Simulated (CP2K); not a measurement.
# GFN1-xTB run of B2NH4Cl (SMILES NBBCl)

What is the vertical singlet–triplet gap of B2NH4Cl at GFN1-xTB? 

The results are computed with CP2K 2026.2.

1 further run of the same task is left out (it didn't finish).

## Step 1: Starting point

B2NH4Cl: 8 atoms, total charge 0, spin state singlet. SMILES: `NBBCl`. The shape is that of a GFN2-xTB optimisation. This is one conformer, not always the lowest.

Bond lengths: N1–B2 1.383 Å, B2–B3 1.670 Å, B3–Cl4 1.709 Å, N1–H5 1.007 Å, N1–H6 1.007 Å, B2–H7 1.181 Å, B3–H8 1.181 Å. Angles: N1–B2–B3 124.6°, B2–B3–Cl4 122.2°, N1–B2–H7 115.3°, B3–B2–H7 120.1°, B2–N1–H5 123.9°, B2–N1–H6 124.1°, B2–B3–H8 123.8°, Cl4–B3–H8 113.8°, H5–N1–H6 112.0°.

## Step 2: Energy and gradient at GFN1-xTB

The input, molecule.xyz:

```xyz
8

N      0.819700     0.828480     0.721530
B      0.253870     0.274990    -0.412700
B     -0.794980    -1.024820    -0.411170
Cl    -2.484420    -0.833070    -0.240220
H      1.455950     1.609070     0.707580
H      0.637320     0.506870     1.658540
H      0.569610     0.780820    -1.431960
H     -0.457030    -2.142340    -0.591600
```

The input, qs.inp:

```
&GLOBAL
   PROJECT qs
   RUN_TYPE ENERGY_FORCE
   PRINT_LEVEL MEDIUM
&END GLOBAL

&FORCE_EVAL
   METHOD QUICKSTEP
   &DFT
      CHARGE 0
      MULTIPLICITY 1
      &QS
         METHOD XTB
         EPS_DEFAULT 1.0E-10
         &XTB
            GFN_TYPE 1
            CHECK_ATOMIC_CHARGES F
         &END XTB
      &END QS
      &POISSON
         PERIODIC NONE
         POISSON_SOLVER ANALYTIC
      &END POISSON
      &SCF
         SCF_GUESS ATOMIC
         EPS_SCF 1.0E-07
         MAX_SCF 100
         &DIAGONALIZATION
            ALGORITHM STANDARD
         &END DIAGONALIZATION
         &MIXING
            METHOD BROYDEN_MIXING
            ALPHA 0.4
            NBUFFER 8
         &END MIXING
      &END SCF
      &PRINT
         &MOMENTS
            PERIODIC F
            REFERENCE COM
            MAX_MOMENT 1
         &END MOMENTS
         &MO ON
            ENERGIES T
            OCCUPATION_NUMBERS T
            NDIGITS 6
            &EACH
               QS_SCF 0
            &END EACH
            ADD_LAST NUMERIC
         &END MO
         &HIRSHFELD OFF
         &END HIRSHFELD
      &END PRINT
   &END DFT
   &SUBSYS
      &CELL
         ABC [angstrom] 15.9 15.8 15.1
         PERIODIC NONE
      &END CELL
      &TOPOLOGY
         COORD_FILE_NAME molecule.xyz
         COORD_FILE_FORMAT XYZ
         &CENTER_COORDINATES
         &END CENTER_COORDINATES
      &END TOPOLOGY
   &END SUBSYS
   &PRINT
      &FORCES ON
      &END FORCES
   &END PRINT
&END FORCE_EVAL
```

Run with:

```sh
$ OMP_NUM_THREADS=1 cp2k.psmp -i qs.inp > qs.out 2>&1
```

The program printed:

```text
CP2K| version string:                                       CP2K version 2026.2
[...]
 GLOBAL| Method name                                                        CP2K
[...]
 GLOBAL| Run type                                                   ENERGY_FORCE
[...]
                             - Atoms:                                          8
[...]
                             - Spherical basis functions:                     29
[...]
 Number of electrons:                                                         22
[...]
     1 NoMix/Diag. 0.40E+00    0.0     0.30254870       -12.4368167740 -1.24E+01
[...]
    46 Broy./Diag. 0.40E+00    0.0     0.00000010       -12.4605879257  3.93E-08
  *** SCF run converged in    46 steps ***
[...]
 TB_DIPOLE| Moment [Debye]          1.74433983       0.86408006       1.17699096
 TB_DIPOLE| Derivative [a.u.]       0.00000000       0.00000000       0.00000000
[...]
 ENERGY| Total FORCE_EVAL ( QS ) energy [hartree]            -12.460587919232399
 FORCES| Atomic forces [hartree/bohr]
 FORCES|   Atom     x               y               z               |f|
 FORCES|      1  4.47902101E-03  4.20643471E-03  1.16433983E-02   1.31652743E-02
 FORCES|      2 -7.92515082E-03 -1.07017901E-02 -1.44201161E-03   1.33946155E-02
 FORCES|      3  2.47057838E-02  8.57263661E-03 -3.52952076E-04   2.61532106E-02
 FORCES|      4 -2.60635842E-02  4.22351333E-03  2.73068483E-03   2.65443992E-02
 FORCES|      5 -1.65972021E-03 -1.77260606E-03 -1.94559769E-03   3.11161595E-03
 FORCES|      6 -5.19999150E-04 -6.94873692E-04 -2.26179492E-03   2.42259465E-03
 FORCES|      7  1.53426303E-03  2.30194082E-03 -6.89520339E-03   7.42944980E-03
 FORCES|      8  5.44938661E-03 -6.13525564E-03 -1.47652345E-03   8.33770338E-03
 FORCES| Sum    -2.05564732E-16  2.44596010E-16 -1.35308431E-16
 FORCES| Total atomic force                                       3.46976136E-16
[...]
```

Run time: 0.6 s. Hardware: 1 thread of Arm Neoverse N1, shared host; peak memory 0.15 GiB.

## Step 3: The triplet

molecule.xyz is that of step 2.

The input, gas.inp:

```
&global
   project_name gas
   run_type ENERGY_FORCE
   print_level MEDIUM
&end global

&force_eval
   method Quickstep
   &dft
      charge 0
      multiplicity 3
      lsd T
      # Quickstep
      &qs
         method XTB
         eps_default 1.0E-10
         &xtb
            gfn_type 1
            check_atomic_charges F
         &end xtb
      &end qs
      &poisson
         periodic NONE
         poisson_solver ANALYTIC
      &end poisson
      # self-consistent field
      &scf
         scf_guess ATOMIC
         eps_scf 1.0E-07
         max_scf 40
         &ot ON
            minimizer DIIS
            preconditioner FULL_ALL
         &end ot
         &outer_scf
            eps_scf 1.0E-07
            max_scf 5
         &end outer_scf
      &end scf
      # extra output
      &print
         &moments
            periodic F
            reference COM
            max_moment 1
         &end moments
         &mo_cubes
            nlumo 5
            nhomo -1
            write_cube F
         &end mo_cubes
         &hirshfeld OFF
         &end hirshfeld
      &end print
   &end dft
   &subsys
      &cell
         abc [angstrom] 15.9 15.8 15.1
         periodic NONE
      &end cell
      &topology
         coord_file_name molecule.xyz
         coord_file_format XYZ
         &center_coordinates
         &end center_coordinates
      &end topology
   &end subsys
   &print
      &forces ON
      &end forces
   &end print
&end force_eval
```

Run with:

```sh
$ OMP_NUM_THREADS=1 cp2k.psmp -i gas.inp > gas.out 2>&1
```

The program printed:

```text
CP2K| version string:                                       CP2K version 2026.2
[...]
 GLOBAL| Method name                                                        CP2K
[...]
 GLOBAL| Run type                                                   ENERGY_FORCE
[...]
                             - Atoms:                                          8
[...]
                             - Spherical basis functions:                     29
[...]
 Number of electrons:                                                         12
[...]
     1 OT DIIS     0.15E+00    0.0     0.02063507       -12.2785557545 -1.23E+01
[...]
    18 OT DIIS     0.15E+00    0.0     0.00000003       -12.3030889044 -3.55E-12
  *** SCF run converged in    18 steps ***
[...]
 TB_DIPOLE| Moment [Debye]          1.78690484       1.12916562       1.03333576
 TB_DIPOLE| Derivative [a.u.]       0.00000000       0.00000000       0.00000000
[...]
 ENERGY| Total FORCE_EVAL ( QS ) energy [hartree]            -12.303088904389819
 FORCES| Atomic forces [hartree/bohr]
 FORCES|   Atom     x               y               z               |f|
 FORCES|      1 -2.64882415E-03  8.09515429E-03  2.05875781E-02   2.22799499E-02
 FORCES|      2  2.93591416E-03 -3.58195601E-03 -6.45525651E-03   7.94483086E-03
 FORCES|      3  2.42078371E-02 -5.54511863E-03 -7.97431295E-04   2.48476078E-02
 FORCES|      4 -3.91322782E-02  8.48764810E-03  1.24106967E-02   4.19213640E-02
 FORCES|      5 -3.22121283E-03 -1.18064257E-03 -3.28376898E-03   4.74902808E-03
 FORCES|      6 -1.99442708E-04 -1.48248049E-03 -2.64087082E-03   3.03508229E-03
 FORCES|      7  7.02053811E-03 -5.47281523E-03 -1.02285813E-02   1.35596289E-02
 FORCES|      8  1.10374685E-02  6.80210549E-04 -9.59236598E-03   1.46390533E-02
 FORCES| Sum     6.93889390E-17  2.66713734E-17 -1.21430643E-17
 FORCES| Total atomic force                                       7.53235756E-17
[...]
```

Wall time 0.97 s (1 thread of Arm Neoverse N1, shared host); peak memory 0.15 GiB.

## Step 4: What came out

Level: GFN1-xTB.

| quantity | value |
| --- | --- |
| singlet: total energy | -12.46059 Eh |
| singlet: dipole moment (from atomic charges alone) | 2.27 D |
| singlet: HOMO energy | -11.13 eV |
| singlet: dispersion energy | -5.76 kJ/mol |
| singlet: largest force on an atom | 1.365 eV/Å |
| triplet: total energy | -12.30309 Eh |
| triplet: dipole moment (from atomic charges alone) | 2.35 D |
| triplet: HOMO energy (highest over α and β) | -6.37 eV |
| triplet: dispersion energy | -5.76 kJ/mol |
| triplet: largest force on an atom | 2.156 eV/Å |
| vertical energy of the triplet above the singlet | 4.286 eV |

The method runs without spin polarisation, so open shells lack the exchange term that lowers high spin: such gaps come out too high and can have the wrong sign. The largest force (singlet) is 1.36 eV/Å: the shape isn't a stationary point for this species at this level. At this shape the triplet lies 4.29 eV (99 kcal/mol) above the singlet. The dipole (singlet) comes from point charges on the atoms alone, without atomic dipoles, so it is partial. The dipole (triplet) comes from point charges on the atoms alone, without atomic dipoles, so it is partial.
